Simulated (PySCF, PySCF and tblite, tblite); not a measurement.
# C6H12O: a path driven as ring inversion, and NMR exchange, part 2 of 2

PySCF and tblite. Atoms count from 0. The steps go on from the part before.

## 12. Shieldings, saddle of leg 1: B3LYP/pcSseg-1

Job settings and geometry (Å):

```
{"job": {"kind": "nmr", "xc": "B3LYP", "basis": "pcSseg-1", "pop": false}, "charge": 0, "multiplicity": 1}
C      1.973367    -1.019389    -0.311463
C      1.055946    -0.120182     0.521122
C      0.532661     1.065087    -0.331565
C     -0.963521     1.077142    -0.709519
C     -1.689251    -0.192724    -0.281984
C     -1.236826    -0.532397     1.131516
O      0.092726    -0.980762     1.119932
H      2.292558    -1.863382     0.293927
H      1.437943    -1.399464    -1.178037
H      2.849445    -0.467722    -0.642477
H      1.653343     0.301915     1.347874
H      0.755345     1.989135     0.204148
H      1.127783     1.083610    -1.245195
H     -1.072448     1.223755    -1.785265
H     -1.446336     1.924092    -0.216498
H     -2.768695    -0.043496    -0.318847
H     -1.430190    -1.027675    -0.935711
H     -1.354602     0.345626     1.786719
H     -1.809248    -1.363170     1.551324
```

What it wrote:

```text
coarse grid: 15048 points
cycle   1  E = -310.8683571115  dE =  7.343e-01  |g| = 6.935e-01  |ddm| = 3.720e+00
cycle   2  E = -310.7623282384  dE =  1.060e-01  |g| = 1.024e+00  |ddm| = 1.668e+00
cycle   3  E = -310.9661360552  dE = -2.038e-01  |g| = 1.262e-01  |ddm| = 1.166e+00
cycle   4  E = -310.9688564439  dE = -2.720e-03  |g| = 4.350e-02  |ddm| = 1.192e-01
cycle   5  E = -310.9692684969  dE = -4.121e-04  |g| = 9.248e-03  |ddm| = 4.055e-02
cycle   6  E = -310.9692853324  dE = -1.684e-05  |g| = 2.223e-03  |ddm| = 1.029e-02
cycle   7  E = -310.9692864677  dE = -1.135e-06  |g| = 4.282e-04  |ddm| = 2.012e-03
final grid: 142920 points
cycle   8  E = -311.0397332011  dE = -4.970e-05  |g| = 7.626e-03  |ddm| = 2.678e-02
cycle   9  E = -311.0397223798  dE =  1.082e-05  |g| = 1.048e-02  |ddm| = 1.331e-02
cycle  10  E = -311.0397465776  dE = -2.420e-05  |g| = 1.115e-03  |ddm| = 7.851e-03
cycle  11  E = -311.0397467951  dE = -2.175e-07  |g| = 2.980e-04  |ddm| = 1.195e-03
cycle  12  E = -311.0397468118  dE = -1.670e-08  |g| = 5.565e-05  |ddm| = 3.103e-04
cycle  13  E = -311.0397468123  dE = -5.317e-10  |g| = 2.187e-05  |ddm| = 6.549e-05
converged SCF energy = -311.0397468123

GIAO shielding tensors (ppm)
atom      isotropic    diamagn.    paramagn.     s11        s22        s33       span
  0 C      148.916     246.776     -97.860    125.997    144.444    176.307     50.310
  1 C      110.713     240.974    -130.261     86.921     95.198    150.019     63.098
  2 C      155.730     248.136     -92.406    139.398    154.448    173.343     33.945
  3 C      158.702     245.687     -86.984    152.865    157.674    165.568     12.703
  4 C      152.035     248.259     -96.224    136.915    158.743    160.448     23.533
  5 C      112.688     243.771    -131.082     93.689    100.967    143.408     49.719
  6 O      274.901     398.477    -123.576    225.822    280.977    317.904     92.082
  7 H       30.368      29.333       1.034     26.493     28.182     36.428      9.935
  8 H       30.666      31.278      -0.612     27.529     30.187     34.282      6.753
  9 H       30.924      29.607       1.316     27.273     28.634     36.864      9.591
 10 H       27.516      30.471      -2.954     24.253     26.095     32.200      7.947
 11 H       29.791      31.362      -1.571     25.205     28.752     35.416     10.211
 12 H       30.436      32.121      -1.684     25.395     30.852     35.062      9.667
 13 H       29.817      30.027      -0.211     25.257     28.096     36.097     10.840
 14 H       30.063      30.453      -0.390     25.192     28.928     36.069     10.878
 15 H       30.409      29.471       0.938     26.086     28.154     36.987     10.902
 16 H       30.231      31.560      -1.329     27.558     28.170     34.965      7.407
 17 H       28.276      30.495      -2.219     24.085     27.048     33.694      9.609
 18 H       27.847      28.985      -1.138     23.263     27.004     33.275     10.012
```

Wall time 21 s (1 thread of Arm Neoverse V1, shared host); peak memory 0.86 GiB.

This run: HOMO -6.66 eV, LUMO 0.93 eV; dipole 1.50 D.

## 13. Shieldings, end: B3LYP/pcSseg-1

Job settings and geometry (Å):

```
{"job": {"kind": "nmr", "xc": "B3LYP", "basis": "pcSseg-1", "pop": false}, "charge": 0, "multiplicity": 1}
C      1.760365    -0.979496    -0.231311
C      1.082524     0.116304     0.598641
C      0.487647     1.227334    -0.279995
C     -0.791289     0.762492    -0.973681
C     -1.759502     0.228329     0.078269
C     -1.064909    -0.863736     0.891025
O      0.118707    -0.399980     1.502041
H      2.088320    -1.781420     0.425723
H      1.087942    -1.394716    -0.976686
H      2.626832    -0.565905    -0.740344
H      1.839267     0.554348     1.261827
H      0.249422     2.081092     0.358212
H      1.231171     1.544531    -1.012368
H     -0.564614    -0.023628    -1.696996
H     -1.241470     1.594767    -1.518460
H     -2.051525     1.038912     0.748903
H     -2.658060    -0.178015    -0.387982
H     -1.698064    -1.196040     1.717344
H     -0.855258    -1.729503     0.246279
```

What it wrote:

```text
coarse grid: 15048 points
cycle   1  E = -310.8830936169  dE =  7.458e-01  |g| = 6.874e-01  |ddm| = 3.718e+00
cycle   2  E = -310.7860401984  dE =  9.705e-02  |g| = 9.983e-01  |ddm| = 1.659e+00
cycle   3  E = -310.9798424660  dE = -1.938e-01  |g| = 1.243e-01  |ddm| = 1.152e+00
cycle   4  E = -310.9824539513  dE = -2.611e-03  |g| = 4.326e-02  |ddm| = 1.175e-01
cycle   5  E = -310.9828552210  dE = -4.013e-04  |g| = 9.639e-03  |ddm| = 4.151e-02
cycle   6  E = -310.9828730440  dE = -1.782e-05  |g| = 2.580e-03  |ddm| = 1.061e-02
cycle   7  E = -310.9828745948  dE = -1.551e-06  |g| = 3.627e-04  |ddm| = 2.242e-03
final grid: 142920 points
cycle   8  E = -311.0537336841  dE = -5.662e-05  |g| = 7.828e-03  |ddm| = 3.135e-02
cycle   9  E = -311.0537217160  dE =  1.197e-05  |g| = 1.090e-02  |ddm| = 1.366e-02
cycle  10  E = -311.0537477419  dE = -2.603e-05  |g| = 1.193e-03  |ddm| = 8.318e-03
cycle  11  E = -311.0537479856  dE = -2.437e-07  |g| = 3.409e-04  |ddm| = 1.322e-03
cycle  12  E = -311.0537480073  dE = -2.174e-08  |g| = 6.521e-05  |ddm| = 3.623e-04
cycle  13  E = -311.0537480081  dE = -7.967e-10  |g| = 2.098e-05  |ddm| = 7.838e-05
converged SCF energy = -311.0537480081

GIAO shielding tensors (ppm)
atom      isotropic    diamagn.    paramagn.     s11        s22        s33       span
  0 C      164.266     248.262     -83.996    136.305    173.017    183.477     47.172
  1 C      108.237     242.997    -134.761     81.835     98.210    144.664     62.829
  2 C      147.322     248.693    -101.370    136.684    146.982    158.301     21.617
  3 C      158.736     246.915     -88.179    148.423    161.922    165.862     17.439
  4 C      149.573     248.515     -98.942    141.324    149.476    157.919     16.595
  5 C      116.588     243.692    -127.104     92.645    108.348    148.770     56.125
  6 O      268.434     398.188    -129.753    206.302    285.101    313.900    107.598
  7 H       30.679      29.580       1.099     26.739     28.179     37.120     10.381
  8 H       29.754      31.747      -1.993     25.732     30.544     32.986      7.254
  9 H       31.157      29.871       1.286     27.040     29.011     37.419     10.379
 10 H       27.649      30.577      -2.928     24.529     26.292     32.126      7.597
 11 H       29.975      31.483      -1.509     26.186     28.281     35.457      9.271
 12 H       30.559      31.452      -0.893     26.935     28.691     36.051      9.116
 13 H       30.110      31.853      -1.743     26.711     29.126     34.494      7.783
 14 H       30.202      29.873       0.329     25.627     27.833     37.145     11.518
 15 H       30.205      30.578      -0.373     26.750     28.169     35.698      8.949
 16 H       30.504      29.733       0.771     26.746     27.953     36.812     10.065
 17 H       28.032      28.889      -0.857     23.286     27.163     33.647     10.361
 18 H       27.959      30.984      -3.025     24.011     27.362     32.504      8.493
```

It took 21 s on 1 thread of Arm Neoverse V1, shared host; peak memory 0.87 GiB.

Key values: HOMO -6.83 eV, LUMO 1.08 eV; dipole 1.43 D.

## 14. Single-point energy, minimum 1: B3LYP/pcSseg-1

Job settings and geometry (Å):

```
{"job": {"kind": "sp", "xc": "B3LYP", "basis": "pcSseg-1", "pop": false}, "charge": 0, "multiplicity": 1}
C      2.140437    -0.812508    -0.352666
C      1.004732    -0.199061     0.458202
C      0.435490     1.068391    -0.214215
C     -0.828141     0.702563    -0.986223
C     -1.890428     0.207160    -0.002446
C     -1.215984    -0.693141     1.051714
O      0.012337    -1.203101     0.596680
H      2.445441    -1.750592     0.102568
H      1.804323    -1.014840    -1.366144
H      2.990235    -0.136084    -0.383114
H      1.380183     0.062190     1.465065
H      0.189044     1.820201     0.538675
H      1.185036     1.494392    -0.881406
H     -0.592126    -0.093333    -1.694885
H     -1.200479     1.560640    -1.547039
H     -2.367651     1.053700     0.493868
H     -2.659976    -0.346556    -0.540807
H     -1.057364    -0.132252     1.986174
H     -1.830990    -1.566639     1.277309
```

What it wrote:

```text
coarse grid: 15048 points
cycle   1  E = -310.8784838110  dE =  7.483e-01  |g| = 6.903e-01  |ddm| = 3.726e+00
cycle   2  E = -310.7665176593  dE =  1.120e-01  |g| = 1.034e+00  |ddm| = 1.786e+00
cycle   3  E = -310.9757364977  dE = -2.092e-01  |g| = 1.260e-01  |ddm| = 1.285e+00
cycle   4  E = -310.9784481942  dE = -2.712e-03  |g| = 4.417e-02  |ddm| = 1.307e-01
cycle   5  E = -310.9788719831  dE = -4.238e-04  |g| = 8.954e-03  |ddm| = 4.172e-02
cycle   6  E = -310.9788870740  dE = -1.509e-05  |g| = 2.574e-03  |ddm| = 9.913e-03
cycle   7  E = -310.9788886058  dE = -1.532e-06  |g| = 3.840e-04  |ddm| = 2.213e-03
final grid: 142920 points
cycle   8  E = -311.0487427351  dE = -4.853e-05  |g| = 7.598e-03  |ddm| = 2.669e-02
cycle   9  E = -311.0487321467  dE =  1.059e-05  |g| = 1.036e-02  |ddm| = 1.348e-02
cycle  10  E = -311.0487562136  dE = -2.407e-05  |g| = 1.042e-03  |ddm| = 7.985e-03
cycle  11  E = -311.0487564025  dE = -1.888e-07  |g| = 2.715e-04  |ddm| = 1.193e-03
cycle  12  E = -311.0487564159  dE = -1.340e-08  |g| = 6.158e-05  |ddm| = 3.004e-04
cycle  13  E = -311.0487564165  dE = -6.688e-10  |g| = 2.226e-05  |ddm| = 7.095e-05
converged SCF energy = -311.0487564165
```

Run time: 10 s. Hardware: 1 thread of Arm Neoverse V1, shared host; peak memory 0.65 GiB.

In short: HOMO -6.83 eV, LUMO 1.07 eV; dipole 1.31 D.

Single-point energy, saddle of leg 2: B3LYP/pcSseg-1:

Job settings and geometry (Å):

```
{"job": {"kind": "sp", "xc": "B3LYP", "basis": "pcSseg-1", "pop": false}, "charge": 0, "multiplicity": 1}
C      2.126220    -0.806734    -0.250351
C      1.047523    -0.032662     0.514080
C      0.457547     1.083815    -0.365428
C     -0.867411     0.662373    -0.984850
C     -1.807360     0.338940     0.167163
C     -1.270345    -0.876590     0.918915
O      0.136125    -1.009447     1.003297
H      2.473593    -1.636300     0.358991
H      1.715226    -1.206238    -1.174232
H      2.966721    -0.157575    -0.481481
H      1.520917     0.430730     1.397095
H      0.285589     1.978390     0.238015
H      1.183433     1.339544    -1.138190
H     -0.731761    -0.219994    -1.613552
H     -1.269163     1.467808    -1.601446
H     -1.864279     1.204010     0.832128
H     -2.815100     0.115348    -0.184699
H     -1.664301    -0.885431     1.945623
H     -1.623173    -1.789988     0.418921
```

What it wrote:

```text
coarse grid: 15048 points
cycle   1  E = -310.8693599705  dE =  7.408e-01  |g| = 6.990e-01  |ddm| = 3.709e+00
cycle   2  E = -310.7627953288  dE =  1.066e-01  |g| = 1.030e+00  |ddm| = 1.793e+00
cycle   3  E = -310.9682909424  dE = -2.055e-01  |g| = 1.260e-01  |ddm| = 1.261e+00
cycle   4  E = -310.9710098574  dE = -2.719e-03  |g| = 4.341e-02  |ddm| = 1.250e-01
cycle   5  E = -310.9714222647  dE = -4.124e-04  |g| = 8.894e-03  |ddm| = 4.271e-02
cycle   6  E = -310.9714374717  dE = -1.521e-05  |g| = 2.313e-03  |ddm| = 9.862e-03
cycle   7  E = -310.9714387109  dE = -1.239e-06  |g| = 3.635e-04  |ddm| = 2.009e-03
final grid: 142920 points
cycle   8  E = -311.0414260694  dE = -4.792e-05  |g| = 7.586e-03  |ddm| = 2.882e-02
cycle   9  E = -311.0414154681  dE =  1.060e-05  |g| = 1.036e-02  |ddm| = 1.362e-02
cycle  10  E = -311.0414395066  dE = -2.404e-05  |g| = 1.068e-03  |ddm| = 8.147e-03
cycle  11  E = -311.0414397063  dE = -1.998e-07  |g| = 2.782e-04  |ddm| = 1.264e-03
cycle  12  E = -311.0414397205  dE = -1.413e-08  |g| = 5.463e-05  |ddm| = 2.792e-04
cycle  13  E = -311.0414397210  dE = -5.293e-10  |g| = 2.111e-05  |ddm| = 6.501e-05
converged SCF energy = -311.0414397210
```

Wall time 10 s (1 thread of Arm Neoverse V1, shared host); peak memory 0.65 GiB.

This run: HOMO -6.55 eV, LUMO 1.02 eV; dipole 1.60 D.

## 15. Kinetics and line shapes

Job settings and geometry (Å):

```
{"job": {"smiles": "CC1CCCCO1", "charge": 0, "mult": 1, "motion": "ring", "what": "6-membered ring", "atoms": [1, 2, 3, 4, 5, 6], "ring": [1, 2, 3, 4, 5, 6], "study": "path", "level": {"kind": "nmr", "xc": "B3LYP", "basis": "pcSseg-1"}, "fields": [80, 500, 700], "first": 1, "seed": 515, "kind": "path"}, "charge": 0, "multiplicity": 1}
C      2.308083    -0.769896     0.035002
C      0.946174    -0.159257     0.338500
C      0.432860     0.700796    -0.822537
C     -0.966055     1.224940    -0.504896
C     -1.874208     0.045808    -0.164285
C     -1.232248    -0.774414     0.955130
O      0.053536    -1.226431     0.607332
H      2.632187    -1.381650     0.872098
H      2.237730    -1.401909    -0.845993
H      3.039912     0.013313    -0.142032
H      1.018724     0.476478     1.240708
H      1.123370     1.527469    -0.995942
H      0.395762     0.084316    -1.723049
H     -1.365443     1.781758    -1.354670
H     -0.914960     1.904287     0.350328
H     -2.859211     0.390377     0.153042
H     -1.993708    -0.588977    -1.044243
H     -1.177838    -0.163446     1.871831
H     -1.814470    -1.674312     1.166216
```

What it wrote:

```text
stationary points (kcal/mol above the start)
  n  kind          group   xTB      DFT    lowest mode
  0  minimum      C1       0.00     0.00     144.2
  1  saddle       C1       9.62    11.89    -155.9
  2  intermediate C1       4.76     6.05      62.5
  3  saddle       C1       9.23    10.82    -200.9
  4  minimum      C1       1.22     2.44     156.2

GFN2-xTB energies: T/K, barrier G, reaction G (kcal/mol), k forward, k back (1/s)
 150.00     9.44     1.50     0.0493       7.53
 200.00     9.48     1.52        154   7.02e+03
 250.00     9.54     1.54   1.89e+04   4.16e+05
 298.15     9.63     1.56   4.13e+05   5.74e+06
 350.00     9.74     1.58   4.39e+06   4.27e+07
 400.00     9.87     1.61   2.37e+07   1.79e+08
 500.00    10.18     1.65   2.48e+08   1.31e+09

B3LYP/pcSseg-1 + D3(BJ) energies: T/K, barrier G, reaction G (kcal/mol), k forward, k back (1/s)
 150.00    11.71     2.71   2.67e-05      0.241
 200.00    11.75     2.73      0.588        569
 250.00    11.81     2.75        232    5.9e+04
 298.15    11.90     2.77   1.08e+04   1.16e+06
 350.00    12.01     2.80   2.02e+05   1.13e+07
 400.00    12.14     2.82   1.65e+06   5.73e+07
 500.00    12.45     2.87   3.02e+07   5.42e+08
```

Barriers by level (kcal/mol; entropies in cal/(mol K)). Zero-point and thermal terms come from xTB in every row. ΔG‡ leaves symmetry out; the rate counts one path and all 2 saddles; effective ΔG‡, where given, is the barrier that would give that rate by Eyring's equation alone:

| level | ΔE‡ | with zero-point | ΔH‡ | ΔS‡ | ΔG‡ (298 K) | ΔE of reaction | k at 298 K (1/s) | effective ΔG‡ |
| --- | --- | --- | --- | --- | --- | --- | --- | --- |
| GFN2-xTB | 9.62 | 9.50 | 9.25 | -1.3 | 9.63 | 1.22 | 4.1e+05 | 9.79 |
| B3LYP/pcSseg-1 + D3(BJ) | 11.89 | 11.77 | 11.52 | -1.3 | 11.90 | 2.44 | 1.1e+04 | 11.95 |

Sites that the driver pairs across this motion, and where their lines would merge (no couplings; faster rotations or exchange between molecules can average them sooner):

| nucleus | sites: shielding (ppm) | proton frequency (MHz) | spread (Hz) | coalescence (K) | lines at 298 K |
| --- | --- | --- | --- | --- | --- |
| ¹⁷O | O6: 250.1; O6 (end): 268.4 | 700 | 1742 | not given | – |
| ¹³C | C5: 107.7; C5 (end): 116.6 | 700 | 1563 | not given | – |
| ¹³C | C0: 156.4; C0 (end): 164.3 | 700 | 1382 | not given | – |
| ¹³C | C1: 101.6; C1 (end): 108.2 | 700 | 1173 | not given | – |
| ¹³C | C3: 152.2; C3 (end): 158.7 | 700 | 1147 | not given | – |
| ¹³C | C2: 142.5; C2 (end): 147.3 | 700 | 848 | not given | – |
| ¹H | H10: 28.51; H10 (end): 27.65 | 700 | 603 | not given | – |
| ¹H | H11: 30.42; H11 (end): 29.98 | 700 | 310 | not given | – |

A dash: the driver gave no coalescence for this row (it judged the minor form too scarce).

Rows that set an atom against itself at the end compare its shielding in the two forms.

Lines of quadrupolar nuclei are broad, so their coalescence could hardly be seen.

## 16. Summary of results

What follows sums up all 2 parts.

| quantity | value |
| --- | --- |
| barrier (B3LYP/pcSseg-1 + D3(BJ)) | ΔE‡ 11.9, ΔG‡(298 K) 11.9 kcal/mol |
| barrier (GFN2-xTB) | ΔE‡ 9.6 kcal/mol |
| rate at 298 K | 1.1e+04 s⁻¹ |
| end of the path | 2.4 kcal/mol from the start |

In words: DFT puts the top 11.9 kcal/mol above the start (xTB: 9.6); the rate from the DFT barrier is 1.1e+04 s⁻¹ at 298 K. An error of 1.4 kcal/mol changes that rate tenfold. It was not proven that each saddle links the two ends.
